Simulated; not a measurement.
This script for a ladder of basis sets of BrHSSn, SMILES [SH][Sn][Br] with the program, Python API holds a mistake.

`brhssn.py`
```python
# -*- coding: utf-8 -*-
"""How the energy of BrHSSn converges with the basis."""

import logging
import sys

import dft

logging.basicConfig(stream=sys.stdout, format="[%(levelname)s] %(message)s")
logger = logging.getLogger("brhssn")
logger.setLevel(logging.INFO)

XC = "pbe0"
VDW = "d4"

molecule = (
    dft.Crystal.molecule()
    .atom("S", (-0.0404, 1.2727, -0.9474))
    .atom("Sn", (-1.1667, -0.6321, -0.0165))
    .atom("Br", (0.5606, -2.2709, 0.7196))
)

calculation = molecule.calculation().functional(XC, dispersion=VDW)

energies = {}
for basis in ["def2-SVP", "def2-SVPD", "def2-TZVP", "def2-TZVPP"]:
    rep = calculation.basis(gaussian=basis).run().report
    size = rep["n_frozen"] + rep["n_occupied"][0] + rep["n_virtual"][0]
    energies[basis] = (rep["reference_energy_ev"] / 27.211386246, rep["free_energy_ev"] / 27.211386246)
    logger.info(f"{basis:14s} {size:4d} orbitals  reference {energies[basis][0]:14.6f} Ha  total {energies[basis][1]:14.6f} Ha")

last = energies["def2-TZVPP"][1]
for basis, (_, total) in energies.items():
    logger.info(f"{basis:14s} lies {27.211386 * (total - last):9.4f} eV above def2-TZVPP")
```

```console
$ python brhssn.py
[INFO] def2-SVP         76 orbitals  reference   -3185.828333 Ha  total   -3185.832021 Ha
[INFO] def2-SVPD       100 orbitals  reference   -3185.838203 Ha  total   -3185.841891 Ha
[INFO] def2-TZVP       135 orbitals  reference   -3186.285656 Ha  total   -3186.289344 Ha
[INFO] def2-TZVPP      140 orbitals  reference   -3186.285690 Ha  total   -3186.289378 Ha
[INFO] def2-SVP       lies   12.4453 eV above def2-TZVPP
[INFO] def2-SVPD      lies   12.1767 eV above def2-TZVPP
[INFO] def2-TZVP      lies    0.0009 eV above def2-TZVPP
[INFO] def2-TZVPP     lies    0.0000 eV above def2-TZVPP
```

No error stopped it. What is wrong with the input all the same?

The fault: an atom is missing. The correction:

The script, `brhssn.py`:
```python
# -*- coding: utf-8 -*-
"""How the energy of BrHSSn converges with the basis."""

import logging
import sys

import dft

logging.basicConfig(stream=sys.stdout, format="[%(levelname)s] %(message)s")
logger = logging.getLogger("brhssn")
logger.setLevel(logging.INFO)

XC = "pbe0"
VDW = "d4"

molecule = (
    dft.Crystal.molecule()
    .atom("S", (-0.0404, 1.2727, -0.9474))
    .atom("Sn", (-1.1667, -0.6321, -0.0165))
    .atom("Br", (0.5606, -2.2709, 0.7196))
    .atom("H", (0.7021, 1.5699, 0.2239))
)

calculation = molecule.calculation().functional(XC, dispersion=VDW)

energies = {}
for basis in ["def2-SVP", "def2-SVPD", "def2-TZVP", "def2-TZVPP"]:
    rep = calculation.basis(gaussian=basis).run().report
    size = rep["n_frozen"] + rep["n_occupied"][0] + rep["n_virtual"][0]
    energies[basis] = (rep["reference_energy_ev"] / 27.211386246, rep["free_energy_ev"] / 27.211386246)
    logger.info(f"{basis:14s} {size:4d} orbitals  reference {energies[basis][0]:14.6f} Ha  total {energies[basis][1]:14.6f} Ha")

last = energies["def2-TZVPP"][1]
for basis, (_, total) in energies.items():
    logger.info(f"{basis:14s} lies {27.211386 * (total - last):9.4f} eV above def2-TZVPP")
```

With that change:

```console
$ python brhssn.py
[INFO] def2-SVP         81 orbitals  reference   -3186.458963 Ha  total   -3186.463223 Ha
[INFO] def2-SVPD       108 orbitals  reference   -3186.470676 Ha  total   -3186.474936 Ha
[INFO] def2-TZVP       141 orbitals  reference   -3186.919307 Ha  total   -3186.923567 Ha
[INFO] def2-TZVPP      154 orbitals  reference   -3186.919987 Ha  total   -3186.924247 Ha
[INFO] def2-SVP       lies   12.5451 eV above def2-TZVPP
[INFO] def2-SVPD      lies   12.2264 eV above def2-TZVPP
[INFO] def2-TZVP      lies    0.0185 eV above def2-TZVPP
[INFO] def2-TZVPP     lies    0.0000 eV above def2-TZVPP
```

What to keep in mind:
- The drop along the ladder measures the basis error, and is no property of the molecule.
- The geometry is a force-field or estimated start, not a minimum of this method, and the last set is no limit. Much of the fall in a total is atomic energy, which cancels in bond and reaction energies.
- def2 sets replace the cores of elements past krypton by effective core potentials.
- Total less reference energy is the dispersion correction.
- The whole script took 18 s on 1 thread of Arm Neoverse V2, with other jobs on the host, peak memory 0.4 GiB.
